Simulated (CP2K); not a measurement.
# A workflow on B2F4 (diboron tetrafluoride)

We compute energy and forces (PBE/pcseg-1), then energy and gradient (PBE/pcseg-1), then energy and gradient (PBE/pcseg-1), then energy and forces (PBE/pcseg-1), then energy and forces (PBE/pcseg-1) of B2F4 (diboron tetrafluoride). 

The calculation is run with CP2K 2026.2.

**1. The molecule**

B2F4: 6 atoms, total charge 0, spin state singlet. As SMILES, `FB(F)B(F)F`. Geometry: relaxed at GFN2-xTB.

Bond lengths: F1–B2 1.316 Å, B2–F3 1.316 Å, B2–B4 1.718 Å, B4–F5 1.316 Å, B4–F6 1.316 Å. Angles: F1–B2–F3 112.3°, F1–B2–B4 123.8°, F3–B2–B4 123.8°, B2–B4–F5 123.8°, B2–B4–F6 123.8°, F5–B4–F6 112.3°.

**2. Energy and gradient at PBE/pcseg-1 (fft library FFTW3) (run 1)**

molecule.inp reads:

```
&GLOBAL
   PROJECT molecule
   RUN_TYPE ENERGY_FORCE
   PRINT_LEVEL MEDIUM
   PREFERRED_FFT_LIBRARY FFTW3
&END GLOBAL

&FORCE_EVAL
   METHOD QS
   &DFT
      BASIS_SET_FILE_NAME ./pcseg_1.basis
      POTENTIAL_FILE_NAME POTENTIAL
      CHARGE 0
      MULTIPLICITY 1
      &QS
         METHOD GAPW
         EPS_DEFAULT 1.0E-10
      &END QS
      # plane-wave cutoff in Ry
      &MGRID
         CUTOFF 280
         REL_CUTOFF 50
         NGRIDS 4
      &END MGRID
      # no periodic images
      &POISSON
         PERIODIC NONE
         POISSON_SOLVER MULTIPOLE
      &END POISSON
      &SCF
         SCF_GUESS ATOMIC
         EPS_SCF 1.0E-06
         MAX_SCF 100
         ADDED_MOS 3
         &DIAGONALIZATION
            ALGORITHM STANDARD
         &END DIAGONALIZATION
         &MIXING
            METHOD DIRECT_P_MIXING
            ALPHA 0.4
         &END MIXING
      &END SCF
      # functional
      &XC
         &XC_FUNCTIONAL PBE
         &END XC_FUNCTIONAL
      &END XC
      &PRINT
         &MOMENTS
            PERIODIC F
            REFERENCE COM
            MAX_MOMENT 1
         &END MOMENTS
         &MO ON
            ENERGIES T
            OCCUPATION_NUMBERS T
            NDIGITS 6
            &EACH
               QS_SCF 0
            &END EACH
            ADD_LAST NUMERIC
         &END MO
         &HIRSHFELD OFF
         &END HIRSHFELD
      &END PRINT
   &END DFT
   # atoms, cell and kinds
   &SUBSYS
      &CELL
         ABC [angstrom] 8.5 10.8 10.2
         PERIODIC NONE
      &END CELL
      &COORD
         SCALED T
         F    0.59106118   0.43258611   0.65811814
         B    0.53387529   0.43427685   0.53822696
         F    0.53451176   0.32395093   0.48351127
         B    0.46644000   0.56566944   0.46166814
         F    0.40893882   0.56729630   0.34188186
         F    0.46611176   0.67604907   0.51627108
      &END COORD
      &KIND F
         BASIS_SET pcseg-1
         POTENTIAL ALL
      &END KIND
      &KIND B
         BASIS_SET pcseg-1
         POTENTIAL ALL
      &END KIND
   &END SUBSYS
   # extra output
   &PRINT
      &FORCES ON
      &END FORCES
   &END PRINT
&END FORCE_EVAL
```

Run with:

```sh
$ OMP_NUM_THREADS=1 cp2k.psmp -i molecule.inp > molecule.out 2>&1
```

The log of the run:

```text
CP2K| version string:                                       CP2K version 2026.2
[...]
 GLOBAL| Method name                                                        CP2K
[...]
 GLOBAL| Run type                                                   ENERGY_FORCE
[...]
 DFT| Spin restricted Kohn-Sham (RKS) calculation                            RKS
 DFT| Multiplicity                                                             1
[...]
 DFT| Charge                                                                   0
[...]
 FUNCTIONAL| PBE:
 QS| Method:                                                                GAPW
[...]
 QS| Density cutoff [a.u.]:                                                140.0
[...]
 QS| Relative density cutoff [a.u.]:                                        25.0
[...]
                             - Atoms:                                          6
[...]
                             - Spherical basis functions:                     84
[...]
 Number of electrons:                                                         46
[...]
     1 P_Mix/Diag. 0.40E+00    0.6     0.52804085      -449.4100298400 -4.49E+02
[...]
    12 DIIS/Diag.  0.18E-05    0.7     0.00000056      -448.7598806616 -2.36E-11
  *** SCF run converged in    12 steps ***
[...]
  Overlap energy of the core charge distribution:               0.00002324778999
  Self energy of the core charge distribution:               -450.75823435680661
  Core Hamiltonian energy:                                    -31.02531118693728
  Hartree energy:                                              58.00295303172364
  Exchange-correlation energy:                                -15.81432643020942
[...]
 ENERGY| Total FORCE_EVAL ( QS ) energy [hartree]           -448.759880661547754
[...]
```

Wall time 9.9 s (1 thread of INTEL XEON PLATINUM 8581C at 2.30GHz (Emerald Rapids), shared host); peak memory 0.62 GiB.

**3. Energy and forces at PBE/pcseg-1 (fft library FFTW3, fftw plan MEASURE) (run 2)**

qs.inp reads:

```
&global
 project qs
 run_type ENERGY_FORCE
 print_level MEDIUM
 preferred_fft_library FFTW3
 fftw_plan_type MEASURE
&end global
&force_eval
 method QS
 &dft
  basis_set_file_name ./pcseg_1.basis
  potential_file_name POTENTIAL
  &qs
   method GAPW
   eps_default 1.0E-10
  &end qs
  &mgrid
   cutoff 280
   rel_cutoff 50
   ngrids 4
  &end mgrid
  &poisson
   periodic NONE
   poisson_solver MULTIPOLE
  &end poisson
  &scf
   scf_guess ATOMIC
   eps_scf 1.0E-06
   max_scf 100
   added_mos 3
   &diagonalization
    algorithm STANDARD
   &end diagonalization
   &mixing
    method DIRECT_P_MIXING
    alpha 0.4
   &end mixing
  &end scf
  &xc
   &xc_functional PBE
   &end xc_functional
  &end xc
  &print
   &moments
    periodic F
    reference COM
    max_moment 1
   &end moments
   &mo ON
    energies T
    occupation_numbers T
    ndigits 6
    &each
     qs_scf 0
    &end each
    add_last NUMERIC
   &end mo
   &hirshfeld OFF
   &end hirshfeld
  &end print
 &end dft
 &subsys
  &cell
   abc 8.5 10.8 10.2
   periodic NONE
  &end cell
  &coord
   SCALED T
   F    0.59106118   0.43258611   0.65811814
   B    0.53387529   0.43427685   0.53822696
   F    0.53451176   0.32395093   0.48351127
   B    0.46644000   0.56566944   0.46166814
   F    0.40893882   0.56729630   0.34188186
   F    0.46611176   0.67604907   0.51627108
  &end coord
  &kind F
   basis_set pcseg-1
   potential ALL
  &end kind
  &kind B
   basis_set pcseg-1
   potential ALL
  &end kind
 &end subsys
 &print
  &forces ON
  &end forces
 &end print
&end force_eval
```

Run with:

```sh
$ OMP_NUM_THREADS=1 cp2k.psmp -i qs.inp -o qs.out
```

The log of the run:

```text
CP2K| version string:                                       CP2K version 2026.2
[...]
 GLOBAL| Method name                                                        CP2K
[...]
 GLOBAL| Run type                                                   ENERGY_FORCE
[...]
 DFT| Spin restricted Kohn-Sham (RKS) calculation                            RKS
 DFT| Multiplicity                                                             1
[...]
 DFT| Charge                                                                   0
[...]
 FUNCTIONAL| PBE:
 QS| Method:                                                                GAPW
[...]
 QS| Density cutoff [a.u.]:                                                140.0
[...]
 QS| Relative density cutoff [a.u.]:                                        25.0
[...]
                             - Atoms:                                          6
[...]
                             - Spherical basis functions:                     84
[...]
 Number of electrons:                                                         46
[...]
     1 P_Mix/Diag. 0.40E+00    0.6     0.52804085      -449.4100298400 -4.49E+02
[...]
    12 DIIS/Diag.  0.18E-05    0.6     0.00000056      -448.7598806616 -2.34E-11
  *** SCF run converged in    12 steps ***
[...]
  Overlap energy of the core charge distribution:               0.00002324778999
  Self energy of the core charge distribution:               -450.75823435680661
  Core Hamiltonian energy:                                    -31.02531118693785
  Hartree energy:                                              58.00295303172409
  Exchange-correlation energy:                                -15.81432643020938
[...]
 ENERGY| Total FORCE_EVAL ( QS ) energy [hartree]           -448.759880661548038
[...]
```

Run time: 11 s. Hardware: 1 thread of INTEL XEON PLATINUM 8581C at 2.30GHz (Emerald Rapids), shared host; peak memory 0.63 GiB.

Runs 3 to 4 aren't shown in full; the table further down has their settings and results.

**4. Energy and forces at PBE/pcseg-1 (pw grid NS-HALFSPACE) (run 5)**

job.inp reads:

```
&FORCE_EVAL
  METHOD Quickstep
  &DFT
    BASIS_SET_FILE_NAME ./pcseg_1.basis
    POTENTIAL_FILE_NAME POTENTIAL
    CHARGE 0
    MULTIPLICITY 1
    ! Quickstep
    &QS
      METHOD GAPW
      EPS_DEFAULT 1.0E-10
      PW_GRID NS-HALFSPACE
    &END QS
    ! real-space grids
    &MGRID
      CUTOFF 280
      REL_CUTOFF 50
      NGRIDS 4
    &END MGRID
    &POISSON
      PERIODIC NONE
      POISSON_SOLVER MULTIPOLE
    &END POISSON
    &SCF
      SCF_GUESS ATOMIC
      EPS_SCF 1.0E-06
      MAX_SCF 100
      ADDED_MOS 3
      &DIAGONALIZATION
        ALGORITHM STANDARD
      &END DIAGONALIZATION
      &MIXING
        METHOD DIRECT_P_MIXING
        ALPHA 0.4
      &END MIXING
    &END SCF
    &XC
      &XC_FUNCTIONAL PBE
      &END XC_FUNCTIONAL
    &END XC
    ! extra output
    &PRINT
      &MOMENTS
        PERIODIC F
        REFERENCE COM
        MAX_MOMENT 1
      &END MOMENTS
      &MO ON
        ENERGIES T
        OCCUPATION_NUMBERS T
        NDIGITS 6
        &EACH
          QS_SCF 0
        &END EACH
        ADD_LAST NUMERIC
      &END MO
      &HIRSHFELD OFF
      &END HIRSHFELD
    &END PRINT
  &END DFT
  ! atoms, cell and kinds
  &SUBSYS
    ! box in angstrom
    &CELL
      ABC [angstrom] 8.5 10.8 10.2
      PERIODIC NONE
    &END CELL
    &COORD
      SCALED T
      F    0.59106118   0.43258611   0.65811814
      B    0.53387529   0.43427685   0.53822696
      F    0.53451176   0.32395093   0.48351127
      B    0.46644000   0.56566944   0.46166814
      F    0.40893882   0.56729630   0.34188186
      F    0.46611176   0.67604907   0.51627108
    &END COORD
    &KIND F
      BASIS_SET pcseg-1
      POTENTIAL ALL
    &END KIND
    &KIND B
      BASIS_SET pcseg-1
      POTENTIAL ALL
    &END KIND
  &END SUBSYS
  &PRINT
    &FORCES ON
    &END FORCES
  &END PRINT
&END FORCE_EVAL

&GLOBAL
  PROJECT job
  RUN_TYPE ENERGY_FORCE
  PRINT_LEVEL MEDIUM
&END GLOBAL
```

Run with:

```sh
$ OMP_NUM_THREADS=1 cp2k.psmp -i job.inp > job.out 2>&1
```

The log of the run:

```text
CP2K| version string:                                       CP2K version 2026.2
[...]
 GLOBAL| Method name                                                        CP2K
[...]
 GLOBAL| Run type                                                   ENERGY_FORCE
[...]
 DFT| Spin restricted Kohn-Sham (RKS) calculation                            RKS
 DFT| Multiplicity                                                             1
[...]
 DFT| Charge                                                                   0
[...]
 FUNCTIONAL| PBE:
 QS| Method:                                                                GAPW
[...]
 QS| Density cutoff [a.u.]:                                                140.0
[...]
 QS| Relative density cutoff [a.u.]:                                        25.0
[...]
                             - Atoms:                                          6
[...]
                             - Spherical basis functions:                     84
[...]
 Number of electrons:                                                         46
[...]
     1 P_Mix/Diag. 0.40E+00    1.0     0.52803004      -449.4100425699 -4.49E+02
[...]
    13 DIIS/Diag.  0.12E-06    0.9     0.00000006      -448.7599262932 -1.22E-11
  *** SCF run converged in    13 steps ***
[...]
  Overlap energy of the core charge distribution:               0.00002324778999
  Self energy of the core charge distribution:               -450.75823435680661
  Core Hamiltonian energy:                                    -31.02526764313082
  Hartree energy:                                              58.00290988861732
  Exchange-correlation energy:                                -15.81432507580084
[...]
 ENERGY| Total FORCE_EVAL ( QS ) energy [hartree]           -448.759926293198077
[...]
```

It took 16 s on 1 thread of INTEL XEON PLATINUM 8581C at 2.30GHz (Emerald Rapids), shared host; peak memory 0.67 GiB.

**5. The series**

```
run                                                      level  fftw plan  extended fft lengths  energy (Eh)  dipole moment (D)  HOMO energy (eV)  LUMO energy (eV)  wall time
  1                            PBE/pcseg-1 (fft library FFTW3)          –                     –  -448.759881               0.00             -8.69             -3.26      9.9 s
  2         PBE/pcseg-1 (fft library FFTW3, fftw plan MEASURE)    MEASURE                     –  -448.759881               0.00             -8.69             -3.26       11 s
  3  PBE/pcseg-1 (extended fft lengths yes, fft library FFTW3)          –                   yes  -448.759880               0.00             -8.69             -3.26      8.4 s
  4                            PBE/pcseg-1 (fft library FFTSG)          –                     –  -448.759881               0.00             -8.69             -3.26       19 s
  5                         PBE/pcseg-1 (pw grid NS-HALFSPACE)          –                     –  -448.759926               0.00             -8.69             -3.26       16 s
```

**6. What came out**

| quantity | value |
| --- | --- |
| run 5, PBE/pcseg-1: total energy | -448.75993 Eh |
| run 5, PBE/pcseg-1: dipole moment | 0.00 D |
| run 5, PBE/pcseg-1: HOMO energy | -8.69 eV |
| run 5, PBE/pcseg-1: LUMO energy | -3.26 eV |
| run 5, PBE/pcseg-1: HOMO–LUMO gap | 5.43 eV |
| run 5, PBE/pcseg-1: largest force on an atom | 1.150 eV/Å |

**Reading.** Of the runs within 0.1 mEh of the first, run 3 is fastest: 8.4 s against 9.9 s. Over the runs the total energy spans 0.001 eV, nearly all of it from run 5, PBE/pcseg-1, which stands apart from the rest. All runs together took 65 s, the longest 19 s.
